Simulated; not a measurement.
# Ca2Zn: one candidate structure, part 2 of 2

Aim: relax Ca2Zn from this start, YCd2 type (P-3m1, No. 164), and see where it ends.

DFT PBE, scalar-relativistic, plane waves, PAW.

## 4. Second relaxation

input.yaml reads:

```yaml
crystal:
  lattice:
    - [5.1777972227, 0.0, 0.0]
    - [-2.5888986114, 4.4841039305, 0.0]
    - [0.0, 0.0, 4.144747751]
  atoms:
    - { symbol: Ca, position: [0.3333333333, 0.6666666667, 0.2597161954] }
    - { symbol: Ca, position: [0.6666666667, 0.3333333333, 0.7402838046] }
    - { symbol: Zn, position: [0.0, 0.0, 0.0] }
basis:
  ecutwfc: 420
kpoints:
  mp_grid: { grid: [12, 12, 12] }
hamiltonian:
  xc: pbe
scf:
  occupations: { method: gaussian, width: 0.1 }
output:
  forces: true
  stress: true
  eigenvalues: true
relax:
  adjacent_minimum: "off"
  f_tol: 0.01
  max_steps: 80
  cell: { stress_tol: 0.05 }
```

On the command line:

```console
> dft run input.yaml --threads 1 --pin off --max-ram 2560MiB --backend cpu --events-out ev --progress --plain --runs-dir out
```

Output, cut to the lines that bear on the results:

```text
Warning: RAYON_NUM_THREADS=1 ignored (pool sized by the plan → 1); use --threads N
[...]
Pseudopotentials: kind: paw
Pseudopotential: Ca, paw, valence charge 10, recommended cutoff 420 eV (normal), Ca.paw
Pseudopotential: Zn, paw, valence charge 12, recommended cutoff 420 eV (normal), Zn.paw
Functional definition: PBE
[...]
Crystal: 3 atoms, lattice volume = 96.232 Å³
[...]
  F+E_penalty+E_count = -6952.78295607 eV   max|allowed force component| = 1.556e-4 eV/Å   (the final SCF, on the basis selected at the relaxed cell)
  cell:  # Å, volume = 96.2318 Å³
    - [5.177797222698434, 2.886750647401334e-11, 0.0]
    - [-2.588898611374217, 4.484103930486922, 0.0]
    - [0.0, 0.0, 4.144747751]
  atoms:
    - { symbol: Ca, position: [0.33333333333333337, 0.6666666666666669, 0.25971619540000007] }
    - { symbol: Ca, position: [0.6666666666666667, 0.3333333333333334, 0.7402838046000001] }
    - { symbol: Zn, position: [0.0, 0.0, 0.0] }
```

Wall time 21 s (1 thread of Intel Xeon 6975P-C (Granite Rapids), shared host); peak memory 0.64 GiB.

Step by step:

```csv
step,E - E(step 1) (eV/cell),largest force component (eV/Å),pressure (GPa),volume (Å³)
1,0.0000,0.0001,-0.01,96.23
2,0.0000,0.0002,-0.01,96.23
```

Step 1 is the start. Step 2 repeats the geometry before it on a plane-wave basis chosen anew for that cell, so its energy need not be comparable with the rows above.

|  | before | after | change |
| --- | --- | --- | --- |
| a (Å) | 5.178 | 5.178 | 0.0 % |
| b (Å) | 5.178 | 5.178 | 0.0 % |
| c (Å) | 4.145 | 4.145 | 0.0 % |
| volume (Å³/atom) | 32.08 | 32.08 | 0.0 % |
| shortest distance (Å) | 3.177 | 3.177 | 0.0 % |
| space group (0.01 Å) | P-3m1 | P-3m1 | same |

Forces and stress were held to the start's 12 operations: a distortion of lower symmetry was not tested.

## 5. Variant: ecutwfc 800 eV, ecutrho_ratio 9, dispersion d4

Edit input.yaml of step 4 so:

```diff
@@ -10,3 +10,4 @@
 basis:
-  ecutwfc: 420
+  ecutwfc: "800 eV"
+  ecutrho_ratio: 9
 kpoints:
@@ -15,2 +16,3 @@
   xc: pbe
+  dispersion: d4
 scf:
@@ -19,8 +21,3 @@
   forces: true
+  eigenvalues: true
   stress: true
-  eigenvalues: true
-relax:
-  adjacent_minimum: "off"
-  f_tol: 0.01
-  max_steps: 80
-  cell: { stress_tol: 0.05 }
```

On the command line:

```console
> dft run input.yaml --threads 1 --pin off --max-ram 2560MiB --backend cpu --events-out ev --progress --plain --runs-dir out
```

Output, cut to the lines that bear on the results:

```text
Warning: RAYON_NUM_THREADS=1 ignored (pool sized by the plan → 1); use --threads N
[...]
[... 4 set-up lines as earlier in the session ...]
[...]
Crystal: 3 atoms, lattice volume = 96.232 Å³
Basis set: ecut = 800 eV, 4945 PW (Γ), exchange–correlation on 144×144×120 points (8 copies of the dense FFT grid, shifted against one another)
[...]
WARN: dispersion: an atom stands within reach of a switch of its C6 between two reference coordination numbers of its element: through that C6 alone, e_disp changes by 0.025 eV or more while the distances to its neighbours run over a stretch of 0.05 Å that contains this geometry (sites [...]
  atom   1  Ca    -0.00000000    -0.00000000     0.05024672
  atom   2  Ca     0.00000000     0.00000000    -0.05024672
  atom   3  Zn     0.00000000     0.00000000    -0.00000000
[...]
--- Stress (GPa, compression-positive) ---
        0.376477       0.000000      -0.000000
        0.000000       0.376477       0.000000
       -0.000000      -0.000000       1.190812
  P = ⅓ Tr σ = 0.6479 GPa (6.479 kbar)
--- Band table (eV; the first three rows and the last of 193) ---
  k-point 0: bands = ["-35.8349", "-35.7994", "-16.8908", "-16.8908", "-16.8482", "-16.7697", "-16.7697", "-16.7350", "-0.9962", "-0.9962", "-0.9558", "-0.9285", "-0.9285", "0.4726", "5.9906", "5.9906", "6.0201", "7.1471", "7.8507", "7.8507"]
[...]
```

Wall time 24 s (1 thread of Intel Xeon 6975P-C (Granite Rapids), shared host); peak memory 1.2 GiB.

| run | ending | energy change | pressure (GPa) | gap (eV) | force (eV/Å) | cycles | time |
| --- | --- | --- | --- | --- | --- | --- | --- |
| step 4 | converged | 0 | 0.0 | 0.00 | 0.00 | - | 21 s |
| variant | converged | -119.8 meV/atom (offset of the dispersion model) | 0.6 | 0.00 | 0.05 | 7 | 24 s |

Changing the cutoff, numerical grids and dispersion term moves the energy by -119.8 meV/atom, and the pressure goes from 0.0 to 0.6 GPa and the largest force goes from 0.00 to 0.05 eV/Å.

## 6. Results

What follows sums up all 2 parts. Changes of volume or cell count from the first structure of part 1.

Formation energies count from the elements, computed with the same settings in runs not shown here.

| quantity | value |
| --- | --- |
| cell | a = 5.178 Å, b = 5.178 Å, c = 4.145 Å, α = 90.00°, β = 90.00°, γ = 120.00° |
| space group | P-3m1 (No. 164) |
| volume | 32.08 Å³/atom |
| gap on the mesh | none (metal) |
| formation energy from the elements | -0.008 eV/atom |

In words: The space group stayed P-3m1, and from the first guess the volume went from 36.12 to 32.08 Å³/atom. Its formation energy is near zero.
